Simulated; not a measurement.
# NaPdC: a trial structure relaxed

The task: take a trial cell of NaPdC to zero force and stress.

Method: DFT PBE, scalar-relativistic, plane waves, PAW.

**1. The system as given**

The structure is tetragonal, space group P4/mmm (No. 123). Conventional cell: a = 3.303 Å, b = 3.303 Å, c = 5.462 Å, α = 90.00°, β = 90.00°, γ = 90.00°. Na (site symmetry 4/mmm) has 2 Pd at 2.73 Å as nearest neighbours. Around Pd (site symmetry 4/mmm) lie 4 C at 2.34 Å. Around C (site symmetry 4/mmm) lie 4 Pd at 2.34 Å.

Structure file:

```xyz
3
Lattice="3.3032 0.0000 0.0000 0.0000 3.3032 0.0000 0.0000 0.0000 5.4616" Properties=species:S:1:pos:R:3 pbc="T T T"
Na    0.0000    0.0000    2.7308
Pd    0.0000    0.0000    0.0000
C     1.6516    1.6516    0.0000
```

The cell is invented: random cell by space group and Wyckoff sites (P4/mmm, No. 123). Its size is a rough estimate.

**2. A first look at the guess**

Input file input.yaml:

```yaml
crystal:
  lattice:
    - [3.30319528, 0.0, 0.0]
    - [0.0, 3.30319528, 0.0]
    - [0.0, 0.0, 5.461556]
  atoms:
    - { symbol: Na, position: [0.0, 0.0, 0.5] }
    - { symbol: Pd, position: [0.0, 0.0, 0.0] }
    - { symbol: C, position: [0.5, 0.5, 0.0] }
basis:
  ecutwfc: 420
kpoints:
  mp_grid: { grid: [6, 6, 4] }
hamiltonian:
  xc: pbe
scf:
  occupations: { method: gaussian, width: 0.1 }
  lower_state_search: "off"
output:
  forces: true
  stress: true
  eigenvalues: true
```

On the command line:

```sh
> dft run input.yaml --threads 1 --pin off --max-ram 2048MiB --backend cpu --events-out ev --progress --plain --runs-dir out
```

Output, cut to the lines that bear on the results:

```text
Warning: RAYON_NUM_THREADS=1 ignored (pool sized by the plan → 1); use --threads N
[...]
Pseudopotentials: kind: paw
Pseudopotential: Na, paw, valence charge 9, recommended cutoff 420 eV (normal), Na.paw
Pseudopotential: Pd, paw, valence charge 18, recommended cutoff 420 eV (normal), Pd.paw
Pseudopotential: C, paw, valence charge 4, recommended cutoff 420 eV (normal), C.paw
Functional definition: PBE
[...]
Crystal: 3 atoms, lattice volume = 59.592 Å³
Basis set: ecut = 420 eV, 1171 PW (Γ), exchange–correlation on 48×48×80 points (8 copies of the dense FFT grid, shifted against one another)
Bands: 20, of which v1, the nominal top of the filled ones, is band 16 counted from 1 (15 counted from 0)
Symmetry: 16 space group operations
Space group: P4/mmm (ITA 123), of the structure as read, at distance tolerance 3.9e-5 Å
k-points: 30 of 144
[...]
SCF iter   1: F=—  HF=-8706.765698 eV  |F-HF|=—  |Δ(HF+E_count)|=         —  Δρ=5.24e-3  dr2=1.54e-2  ethr=1.77e-3  ⟨swp⟩=5.2  Hψ=2532  notcnv=0
[...]
SCF iter   6: F=-8706.764797 eV  HF=-8706.764797 eV  |F-HF|=1.81e-7  |Δ(HF+E_count)|=   6.61e-7  Δρ=1.33e-5  dr2=7.90e-8  ethr=3.23e-10  ⟨swp⟩=3.5  Hψ=2483  notcnv=0
[...]
SCF converged after 6 iterations
Free energy (F): -8706.764797 eV
[...]
E sigma→0 (E₀):  -8706.756861 eV
Entropy (-TS):   -0.015872 eV (-5.291 meV/atom)
Fermi energy:    6.843399 eV
[...]
--- Forces (eV/Å), atoms counted from 1 ---
  atom   1  Na     0.00000000     0.00000000     0.00000000
  atom   2  Pd    -0.00000000     0.00000000     0.00000000
  atom   3  C      0.00000000    -0.00000000     0.00000000
[...]
--- Stress (GPa, compression-positive) ---
      -18.002172       0.000000       0.000000
        0.000000     -18.002172       0.000000
        0.000000       0.000000      -0.075420
  P = ⅓ Tr σ = -12.0266 GPa (-120.266 kbar)
--- Band table (eV; the first three rows and the last of 30) ---
  k-point 0: bands = ["-77.7875", "-46.0219", "-43.5588", "-43.5588", "-43.3623", "-17.9363", "-17.9363", "-17.9063", "-3.8715", "3.3123", "3.5141", "4.3768", "4.5532", "4.5532", "4.7421", "6.8673", "6.8673", "7.3699", "12.3428", "12.4903"]
[...]
```

It took 0.95 s on 1 thread of Intel Xeon 6975P-C (Granite Rapids), shared host; peak memory 0.38 GiB.

From the probe: pressure -12.0 GPa, largest force 0.00 eV/Å, gap on this mesh none (metal). A guess like this is first relaxed loosely on the coarse mesh.

**3. Coarse relaxation**

Edit input.yaml of step 2 so:

```diff
@@ -22 +22,6 @@
   eigenvalues: true
+relax:
+  adjacent_minimum: "off"
+  f_tol: 0.04
+  max_steps: 70
+  cell: { stress_tol: 0.4 }
```

On the command line:

```sh
> dft run input.yaml --threads 1 --pin off --max-ram 2048MiB --backend cpu --events-out ev --progress --plain --runs-dir out
```

Output:

```text
Warning: RAYON_NUM_THREADS=1 ignored (pool sized by the plan → 1); use --threads N
Engine: dft, x86_64-unknown-linux-gnu
[... 5 set-up lines as earlier in the session ...]
  parameter kappa = 0.804
  parameter beta = 0.06672455060314922
  exchange = pbe_x(kappa = kappa, mu = beta*pi^2/3)
  correlation = pbe_c(beta = beta)
Crystal: 3 atoms, lattice volume = 59.592 Å³
Basis set: ecut = 420 eV, 1171 PW (Γ), exchange–correlation on 48×48×80 points (8 copies of the dense FFT grid, shifted against one another)
Bands: 20, of which v1, the nominal top of the filled ones, is band 16 counted from 1 (15 counted from 0)
[... 2 set-up lines as earlier in the session ...]
k-points: 30 of 144
Non-local potential: Na, projectors of the file, l = 0: 3, l = 1: 2, l = 2: 1
Non-local potential: Pd, projectors of the file, l = 0: 2, l = 1: 2, l = 2: 2, l = 3: 1
Non-local potential: C, projectors of the file, l = 0: 2, l = 1: 2, l = 2: 1
PAW form: soft (Blöchl's): semilocal exchange-correlation on the pseudo side does not see the compensation charge
PAW one-centre angular grid: Na, 110 points (default); XC on 64 Gauss nodes
PAW one-centre angular grid: Pd, 590 points (default); XC on 64 Gauss nodes
PAW one-centre angular grid: C, 110 points (default); XC on 64 Gauss nodes
Initial density: superposition of atomic densities (neutral atoms: chi_scale 0, normalization atom), corrected by the library's trained network
Initial wavefunctions: pseudopotential atomic-orbital guess
Functional: x = pbe(κ = 0.804, μ = 0.2195149727645171), c = pbe(β = 0.06672455060314922)
SCF iter   1: F=—  HF=-8706.765690 eV  |F-HF|=—  |Δ(HF+E_count)|=         —  Δρ=5.24e-3  dr2=1.54e-2  ethr=1.77e-3  ⟨swp⟩=5.2  Hψ=2532  notcnv=0
preconditioner: auto → LDOS  [metal: Δε(μ)=0.063 eV  Ē_g=6.957 eV  σ=0.100 eV  W_gap=0.33  n_scr=16 (ndim 8)  ℏωp=18.6 eV  f_vac=0.155  D(μ)=2.61/eV (n_scr^D=20)  β→1.0]
SCF iter   2: F=—  HF=-8706.764870 eV  |F-HF|=—  |Δ(HF+E_count)|=   8.20e-4  Δρ=1.85e-3  dr2=1.34e-3  ethr=4.96e-5  ⟨swp⟩=1.9  Hψ=1023  notcnv=0
SCF iter   3: F=—  HF=-8706.764911 eV  |F-HF|=—  |Δ(HF+E_count)|=   4.05e-5  Δρ=8.62e-4  dr2=6.36e-4  ethr=4.32e-6  ⟨swp⟩=2.9  Hψ=1080  notcnv=0
SCF iter   4: F=—  HF=-8706.764827 eV  |F-HF|=—  |Δ(HF+E_count)|=   8.38e-5  Δρ=2.05e-4  dr2=2.61e-5  ethr=2.05e-6  ⟨swp⟩=2.3  Hψ=943  notcnv=0
SCF iter   5: F=—  HF=-8706.764796 eV  |F-HF|=—  |Δ(HF+E_count)|=   3.06e-5  Δρ=8.89e-5  dr2=3.95e-6  ethr=8.42e-8  ⟨swp⟩=2.1  Hψ=944  notcnv=0
SCF iter   6: F=-8706.764797 eV  HF=-8706.764797 eV  |F-HF|=1.81e-7  |Δ(HF+E_count)|=   6.60e-7  Δρ=1.33e-5  dr2=7.89e-8  ethr=3.23e-10  ⟨swp⟩=3.5  Hψ=2485  notcnv=0
SCF 1 converged in 6 iterations: F = -8706.764797 eV  dr2 = 7.89e-8
relax step   1: F+E_penalty+E_count = -8706.76479711 eV  Δ(F+E_penalty+E_count) = +0.000e0 eV  max|allowed force component| = 1.525e-29 eV/Å  Δτ_max = 0.0000 Å  P = -12.027 GPa  Ω = 59.592 Å³  (6 SCF iters, dr2 threshold 1.00e-7 eV, accepted)
Crystal: 3 atoms, lattice volume = 53.911 Å³
Basis set: ecut = 420 eV, 1051 PW (Γ), exchange–correlation on 48×48×80 points (8 copies of the dense FFT grid, shifted against one another)
Initial density: handed on by an earlier stage of this run
Initial wavefunctions: those handed on with the density
iter 1 solved again at ethr=2.63e-3 eV; its pass at ethr=3.10e-3 eV (dr2=8.16e-1 eV) is discarded
SCF iter   1: F=—  HF=-8707.458340 eV  |F-HF|=—  |Δ(HF+E_count)|=         —  Δρ=3.21e-2  dr2=8.20e-1  ethr=2.63e-3  ⟨swp⟩=1.0  Hψ=3188  notcnv=0
preconditioner: auto → LDOS  [insulator: Δε(μ)=0.123 eV  Ē_g=7.376 eV  σ=0.100 eV  W_gap=0.54  n_scr=16 (ndim 8)  ℏωp=19.6 eV  f_vac=0.120  D(μ)=2.73/eV (n_scr^D=20)  ε∞_Penn≈8.1  β→1.0]
SCF iter   2: F=—  HF=-8707.327825 eV  |F-HF|=—  |Δ(HF+E_count)|=   1.31e-1  Δρ=1.61e-2  dr2=6.06e-2  ethr=2.63e-3  ⟨swp⟩=2.3  Hψ=875  notcnv=0
SCF iter   3: F=—  HF=-8707.330284 eV  |F-HF|=—  |Δ(HF+E_count)|=   2.46e-3  Δρ=7.39e-3  dr2=3.67e-2  ethr=1.95e-4  ⟨swp⟩=2.7  Hψ=1335  notcnv=0  defer=6
SCF iter   4: F=—  HF=-8707.325659 eV  |F-HF|=—  |Δ(HF+E_count)|=   4.63e-3  Δρ=1.23e-3  dr2=6.29e-4  ethr=1.18e-4  ⟨swp⟩=2.2  Hψ=802  notcnv=0  defer=6
SCF iter   5: F=—  HF=-8707.325715 eV  |F-HF|=—  |Δ(HF+E_count)|=   5.60e-5  Δρ=4.02e-4  dr2=8.27e-5  ethr=2.03e-6  ⟨swp⟩=2.0  Hψ=822  notcnv=0  defer=6
SCF iter   6: F=—  HF=-8707.325685 eV  |F-HF|=—  |Δ(HF+E_count)|=   3.00e-5  Δρ=7.66e-5  dr2=4.12e-6  ethr=2.67e-7  ⟨swp⟩=2.1  Hψ=796  notcnv=0  defer=6
SCF iter   7: F=—  HF=-8707.325687 eV  |F-HF|=—  |Δ(HF+E_count)|=   1.72e-6  Δρ=3.87e-5  dr2=6.10e-7  ethr=1.33e-8  ⟨swp⟩=2.0  Hψ=1001  notcnv=0  defer=6
SCF iter   8: F=-8707.325686 eV  HF=-8707.325686 eV  |F-HF|=1.66e-8  |Δ(HF+E_count)|=   1.41e-7  Δρ=1.00e-5  dr2=6.48e-8  ethr=9.68e-10  ⟨swp⟩=5.5  Hψ=2522  notcnv=0
SCF 2 converged in 8 iterations: F = -8707.325686 eV  dr2 = 6.48e-8
relax step   2: F+E_penalty+E_count = -8707.32568645 eV  Δ(F+E_penalty+E_count) = -5.609e-1 eV  max|allowed force component| = 6.070e-29 eV/Å  Δτ_max = 0.0000 Å  P = -8.384 GPa  Ω = 53.911 Å³  energy of the carried Pulay correction = +3.439e-3 eV  (8 SCF iters, dr2 threshold 3.00e-7 eV, accepted)
Crystal: 3 atoms, lattice volume = 48.547 Å³
Basis set: ecut = 420 eV, 943 PW (Γ), exchange–correlation on 48×48×80 points (8 copies of the dense FFT grid, shifted against one another)
iter 1 solved again at ethr=2.10e-3 eV; its pass at ethr=3.10e-3 eV (dr2=6.51e-1 eV) is discarded
SCF iter   1: F=—  HF=-8707.652484 eV  |F-HF|=—  |Δ(HF+E_count)|=         —  Δρ=3.02e-2  dr2=6.55e-1  ethr=2.10e-3  ⟨swp⟩=1.0  Hψ=3185  notcnv=0
preconditioner: auto → LDOS  [metal: Δε(μ)=0.095 eV  Ē_g=8.110 eV  σ=0.100 eV  W_gap=0.48  n_scr=16 (ndim 8)  ℏωp=20.6 eV  f_vac=0.085  D(μ)=2.28/eV (n_scr^D=16)  β→1.0]
SCF iter   2: F=—  HF=-8707.540030 eV  |F-HF|=—  |Δ(HF+E_count)|=   1.12e-1  Δρ=1.62e-2  dr2=7.19e-2  ethr=2.10e-3  ⟨swp⟩=2.0  Hψ=905  notcnv=0
SCF iter   3: F=—  HF=-8707.535526 eV  |F-HF|=—  |Δ(HF+E_count)|=   4.50e-3  Δρ=5.53e-3  dr2=1.71e-2  ethr=2.32e-4  ⟨swp⟩=2.9  Hψ=1335  notcnv=0  defer=6
SCF iter   4: F=—  HF=-8707.534854 eV  |F-HF|=—  |Δ(HF+E_count)|=   6.71e-4  Δρ=2.24e-3  dr2=3.87e-3  ethr=5.50e-5  ⟨swp⟩=1.1  Hψ=597  notcnv=0  defer=6
SCF iter   5: F=—  HF=-8707.534222 eV  |F-HF|=—  |Δ(HF+E_count)|=   6.33e-4  Δρ=4.74e-4  dr2=1.72e-4  ethr=1.25e-5  ⟨swp⟩=1.6  Hψ=664  notcnv=0  defer=6
SCF iter   6: F=—  HF=-8707.534209 eV  |F-HF|=—  |Δ(HF+E_count)|=   1.28e-5  Δρ=1.30e-4  dr2=9.88e-6  ethr=5.54e-7  ⟨swp⟩=2.0  Hψ=739  notcnv=0  defer=6
SCF iter   7: F=-8707.534208 eV  HF=-8707.534208 eV  |F-HF|=1.65e-8  |Δ(HF+E_count)|=   9.23e-7  Δρ=1.41e-5  dr2=4.85e-8  ethr=9.68e-10  ⟨swp⟩=4.5  Hψ=3011  notcnv=0
SCF 3 converged in 7 iterations: F = -8707.534208 eV  dr2 = 4.85e-8
relax step   3: F+E_penalty+E_count = -8707.53420793 eV  Δ(F+E_penalty+E_count) = -2.085e-1 eV  max|allowed force component| = 7.241e-31 eV/Å  Δτ_max = 0.0000 Å  P = +1.824 GPa  Ω = 48.547 Å³  energy of the carried Pulay correction = +7.015e-3 eV  (7 SCF iters, dr2 threshold 3.00e-7 eV, accepted)
Crystal: 3 atoms, lattice volume = 49.536 Å³
Basis set: ecut = 420 eV, 955 PW (Γ), exchange–correlation on 48×48×80 points (8 copies of the dense FFT grid, shifted against one another)
iter 1 solved again at ethr=6.33e-5 eV; its pass at ethr=3.10e-3 eV (dr2=1.96e-2 eV) is discarded
SCF iter   1: F=—  HF=-8707.542153 eV  |F-HF|=—  |Δ(HF+E_count)|=         —  Δρ=5.31e-3  dr2=2.06e-2  ethr=6.33e-5  ⟨swp⟩=1.0  Hψ=3023  notcnv=0
preconditioner: auto → LDOS  [insulator: Δε(μ)=0.100 eV  Ē_g=14.165 eV  σ=0.100 eV  W_gap=0.52  n_scr=16 (ndim 8)  ℏωp=24.2 eV  f_vac=0.083  D(μ)=1.83/eV (n_scr^D=16)  ε∞_Penn≈3.9  β→1.0]
SCF iter   2: F=—  HF=-8707.538866 eV  |F-HF|=—  |Δ(HF+E_count)|=   3.29e-3  Δρ=3.71e-3  dr2=4.67e-3  ethr=6.33e-5  ⟨swp⟩=2.0  Hψ=845  notcnv=0
SCF iter   3: F=—  HF=-8707.538312 eV  |F-HF|=—  |Δ(HF+E_count)|=   5.54e-4  Δρ=1.39e-3  dr2=1.11e-3  ethr=1.51e-5  ⟨swp⟩=2.2  Hψ=1005  notcnv=0
SCF iter   4: F=—  HF=-8707.538148 eV  |F-HF|=—  |Δ(HF+E_count)|=   1.65e-4  Δρ=3.93e-4  dr2=9.89e-5  ethr=3.59e-6  ⟨swp⟩=1.8  Hψ=683  notcnv=0
SCF iter   5: F=—  HF=-8707.538135 eV  |F-HF|=—  |Δ(HF+E_count)|=   1.25e-5  Δρ=8.04e-5  dr2=3.13e-6  ethr=3.19e-7  ⟨swp⟩=2.0  Hψ=720  notcnv=0
SCF iter   6: F=-8707.538135 eV  HF=-8707.538135 eV  |F-HF|=2.47e-8  |Δ(HF+E_count)|=   1.14e-7  Δρ=1.76e-5  dr2=8.61e-8  ethr=9.68e-10  ⟨swp⟩=2.9  Hψ=2476  notcnv=0
SCF 4 converged in 6 iterations: F = -8707.538135 eV  dr2 = 8.61e-8
relax step   4: F+E_penalty+E_count = -8707.53813524 eV  Δ(F+E_penalty+E_count) = -3.927e-3 eV  max|allowed force component| = 1.837e-30 eV/Å  Δτ_max = 0.0000 Å  P = -0.438 GPa  Ω = 49.536 Å³  energy of the carried Pulay correction = +6.335e-3 eV  (6 SCF iters, dr2 threshold 3.00e-7 eV, accepted)
Crystal: 3 atoms, lattice volume = 49.386 Å³
iter 1 solved again at ethr=2.10e-6 eV; its pass at ethr=3.10e-3 eV (dr2=6.51e-4 eV) is discarded
SCF iter   1: F=—  HF=-8707.538792 eV  |F-HF|=—  |Δ(HF+E_count)|=         —  Δρ=1.03e-3  dr2=7.19e-4  ethr=2.10e-6  ⟨swp⟩=2.4  Hψ=2968  notcnv=0
preconditioner: auto → LDOS  [metal: Δε(μ)=0.087 eV  Ē_g=14.168 eV  σ=0.100 eV  W_gap=0.46  n_scr=16 (ndim 8)  ℏωp=24.2 eV  f_vac=0.083  D(μ)=1.81/eV (n_scr^D=16)  β→1.0]
SCF iter   2: F=—  HF=-8707.538677 eV  |F-HF|=—  |Δ(HF+E_count)|=   1.15e-4  Δρ=6.63e-4  dr2=1.29e-4  ethr=2.10e-6  ⟨swp⟩=2.0  Hψ=805  notcnv=0
SCF iter   3: F=—  HF=-8707.538667 eV  |F-HF|=—  |Δ(HF+E_count)|=   1.06e-5  Δρ=2.55e-4  dr2=3.71e-5  ethr=4.17e-7  ⟨swp⟩=2.0  Hψ=1011  notcnv=0
SCF iter   4: F=—  HF=-8707.538662 eV  |F-HF|=—  |Δ(HF+E_count)|=   5.23e-6  Δρ=7.64e-5  dr2=3.89e-6  ethr=1.20e-7  ⟨swp⟩=1.8  Hψ=691  notcnv=0
SCF iter   5: F=-8707.538661 eV  HF=-8707.538661 eV  |F-HF|=1.08e-7  |Δ(HF+E_count)|=   4.71e-7  Δρ=1.69e-5  dr2=1.54e-7  ethr=9.68e-10  ⟨swp⟩=3.0  Hψ=2057  notcnv=0
SCF 5 converged in 5 iterations: F = -8707.538661 eV  dr2 = 1.54e-7
relax step   5: F+E_penalty+E_count = -8707.53866096 eV  Δ(F+E_penalty+E_count) = -5.257e-4 eV  max|allowed force component| = 8.119e-30 eV/Å  Δτ_max = 0.0000 Å  P = -0.002 GPa  Ω = 49.386 Å³  energy of the carried Pulay correction = +6.439e-3 eV  (5 SCF iters, dr2 threshold 3.00e-7 eV, accepted)
Initial wavefunctions: pseudopotential atomic-orbital guess (no wavefunctions were taken with the density)
iter 1 solved again at ethr=1.03e-7 eV; its pass at ethr=3.10e-3 eV (dr2=3.20e-5 eV) is discarded
SCF iter   1: F=—  HF=-8707.533795 eV  |F-HF|=—  |Δ(HF+E_count)|=         —  Δρ=4.90e-4  dr2=1.87e-5  ethr=1.03e-7  ⟨swp⟩=3.0  Hψ=3995  notcnv=0
preconditioner: auto → LDOS  [metal: Δε(μ)=0.091 eV  Ē_g=14.172 eV  σ=0.100 eV  W_gap=0.47  n_scr=16 (ndim 8)  ℏωp=24.2 eV  f_vac=0.084  D(μ)=1.80/eV (n_scr^D=16)  β→1.0]
SCF iter   2: F=—  HF=-8707.533819 eV  |F-HF|=—  |Δ(HF+E_count)|=   2.48e-5  Δρ=1.67e-4  dr2=1.03e-5  ethr=6.02e-8  ⟨swp⟩=2.0  Hψ=1069  notcnv=0
SCF iter   3: F=—  HF=-8707.533813 eV  |F-HF|=—  |Δ(HF+E_count)|=   6.42e-6  Δρ=6.95e-5  dr2=1.87e-6  ethr=3.32e-8  ⟨swp⟩=2.0  Hψ=1046  notcnv=0
SCF iter   4: F=—  HF=-8707.533820 eV  |F-HF|=—  |Δ(HF+E_count)|=   6.99e-6  Δρ=1.26e-5  dr2=5.13e-8  ethr=6.04e-9  ⟨swp⟩=2.2  Hψ=832  notcnv=0
SCF iter   5: F=-8707.533820 eV  HF=-8707.533820 eV  |F-HF|=2.18e-10  |Δ(HF+E_count)|=   6.45e-9  Δρ=2.44e-6  dr2=1.60e-9  ethr=6.19e-12  ⟨swp⟩=3.0  Hψ=2601  notcnv=0
SCF 6 converged in 5 iterations: F = -8707.533820 eV  dr2 = 1.60e-9
relax step   6: F+E_penalty+E_count = -8707.53382005 eV  Δ(F+E_penalty+E_count) = +4.841e-3 eV  max|allowed force component| = 7.806e-30 eV/Å  Δτ_max = 0.0000 Å  P = -0.045 GPa  Ω = 49.386 Å³  stress off target by 5.38e-2 GPa  SCF on the basis re-selected at this cell (its energy is not comparable with the rows above)  (5 SCF iters)
basis re-selected at this cell: Δ(F+E_penalty+E_count) = +4.841e-3 eV, ΔP = -0.043 GPa vs the last step (what re-selecting the basis moved, of the pressure what is left beyond the Pulay correction that the steps carried, after the strain that the cell walked since its last selection, with what the two solves' SCF thresholds leave and, on support functions, any second-order correction that the steps lacked; it is no measure of the basis error at this ecutwfc). This SCF's stress stands 5.38e-2 GPa from its target on what of the cell is left free (relax.cell.stress_tol is 4.00e-1 GPa) and its largest allowed force component is 7.81e-30 eV/Å (relax.f_tol is 4.00e-2 eV/Å): within both
SCF converged after 5 iterations
Free energy (F): -8707.533820 eV
Harris-Foulkes:  -8707.533820 eV  (|F-HF|=2.18e-10)
Internal energy: -8707.524795 eV  (E = F + TS)
E sigma→0 (E₀):  -8707.529308 eV
Entropy (-TS):   -0.009025 eV (-3.008 meV/atom)
Fermi energy:    9.369163 eV
--- Per-component energies (eV) ---
  E_band       = -512.144929
  E_kinetic    = 716.012196
  E_local      = -4349.888816  (includes V_loc(G=0)·N_el)
  E_nonlocal   = 357.883165
  E_hartree    = 1728.155920
  E_xc         = -254.135345
  E_vxc        = -319.207279  (∫ρ·V_xc dr)
  E_paw        = -4110.671256  (= ΣΔE_a)
  E_vpaw       = -373.257363  (= ΣTr[D̂ρ^β])
  E_aug_tail   = 0.000186  (compensation charges beyond the density's cutoff)
  E_ewald      = -2794.880847
  E_smearing   = -0.009025  (= −TS)
  E_closure    = 0.000000  (closes the sum)
  Σ components = -8707.533820   (vs F -8707.533820, Δ=0.00e0)
--- Forces (eV/Å), atoms counted from 1 ---
  atom   1  Na    -0.00000000     0.00000000     0.00000000
  atom   2  Pd     0.00000000     0.00000000     0.00000000
  atom   3  C      0.00000000     0.00000000    -0.00000000
  max |Σ_I F_I| component: 1.05e-29 eV/Å
--- Stress (GPa, compression-positive) ---
       -0.053796       0.000000       0.000000
        0.000000      -0.053796       0.000000
        0.000000       0.000000      -0.028107
  P = ⅓ Tr σ = -0.0452 GPa (-0.452 kbar)
--- Band table (eV; the first three rows and the last of 30) ---
  k-point 0: bands = ["-75.9969", "-43.9137", "-41.7702", "-41.7702", "-41.5240", "-15.7990", "-15.7990", "-15.7806", "-2.9478", "4.4272", "5.0910", "6.1158", "6.2498", "6.5663", "6.5663", "9.2940", "9.2940", "9.5624", "15.1084", "16.9547"]
  k-point 1: bands = ["-75.9969", "-43.9140", "-41.7702", "-41.7702", "-41.5236", "-15.7990", "-15.7990", "-15.7831", "-2.9315", "4.4282", "5.0491", "5.9356", "6.2499", "6.5677", "6.5677", "9.2952", "9.2952", "10.0921", "14.6615", "17.5045"]
  k-point 2: bands = ["-75.9969", "-43.9143", "-41.7702", "-41.7702", "-41.5231", "-15.7991", "-15.7991", "-15.7857", "-2.9151", "4.4291", "4.9877", "5.8130", "6.2498", "6.5690", "6.5690", "9.2960", "9.2960", "10.6488", "14.2144", "18.5248"]
  k-point 29: bands = ["-75.9854", "-43.8920", "-41.8511", "-41.8511", "-41.5082", "-15.9272", "-15.9272", "-15.7491", "-1.7385", "5.5133", "5.5133", "6.2023", "6.2023", "6.4208", "7.5743", "8.7083", "10.3729", "14.5226", "15.2891", "15.2891"]
--- Relaxed structure (5 steps of the walk, 5 accepted, 1 SCFs on fresh bases) ---
  F+E_penalty+E_count = -8707.53382005 eV   max|allowed force component| = 7.806e-30 eV/Å   (the final SCF, on the basis selected at the relaxed cell)
  cell:  # Å, volume = 49.3855 Å³
    - [3.0000717023440955, -9.365140194536633e-34, 0.0]
    - [3.6646200761230307e-34, 3.0000717023440955, 0.0]
    - [0.0, 0.0, 5.487019274969469]
  atoms:
    - { symbol: Na, position: [1.3518846392133584e-34, -1.945377663562853e-35, 0.5] }
    - { symbol: Pd, position: [1.7981359496268806e-33, 2.42976148111163e-34, 0.0] }
    - { symbol: C, position: [0.49999999999999994, 0.49999999999999994, 0.0] }
```

It took 6.7 s on 1 thread of Intel Xeon 6975P-C (Granite Rapids), shared host; peak memory 0.41 GiB.

The steps of the relaxation:

| step | E - E(step 1) (eV/cell) | largest force component (eV/Å) | pressure (GPa) | volume (Å³) |
| --- | --- | --- | --- | --- |
| 1 | 0.0000 | 0.0000 | -12.03 | 59.59 |
| 2 | -0.5609 | 0.0000 | -8.38 | 53.91 |
| 3 | -0.7694 | 0.0000 | 1.82 | 48.55 |
| 4 | -0.7733 | 0.0000 | -0.44 | 49.54 |
| 5 | -0.7739 | 0.0000 | 0.00 | 49.39 |
| 6 | -0.7690 | 0.0000 | -0.05 | 49.39 |

Step 1 is the start. Step 6 repeats the geometry before it on a plane-wave basis chosen anew for that cell, so its energy need not be comparable with the rows above.

|  | before | after | change |
| --- | --- | --- | --- |
| a (Å) | 3.303 | 3.000 | -9.2 % |
| b (Å) | 3.303 | 3.000 | -9.2 % |
| c (Å) | 5.462 | 5.487 | +0.5 % |
| volume (Å³/atom) | 19.86 | 16.46 | -17.1 % |
| shortest distance (Å) | 2.336 | 2.121 | -9.2 % |
| space group (0.01 Å) | P4/mmm | P4/mmm | same |

Forces and stress were held to the start's 16 operations: a distortion of lower symmetry was not tested.

[end of part 1 of 2]
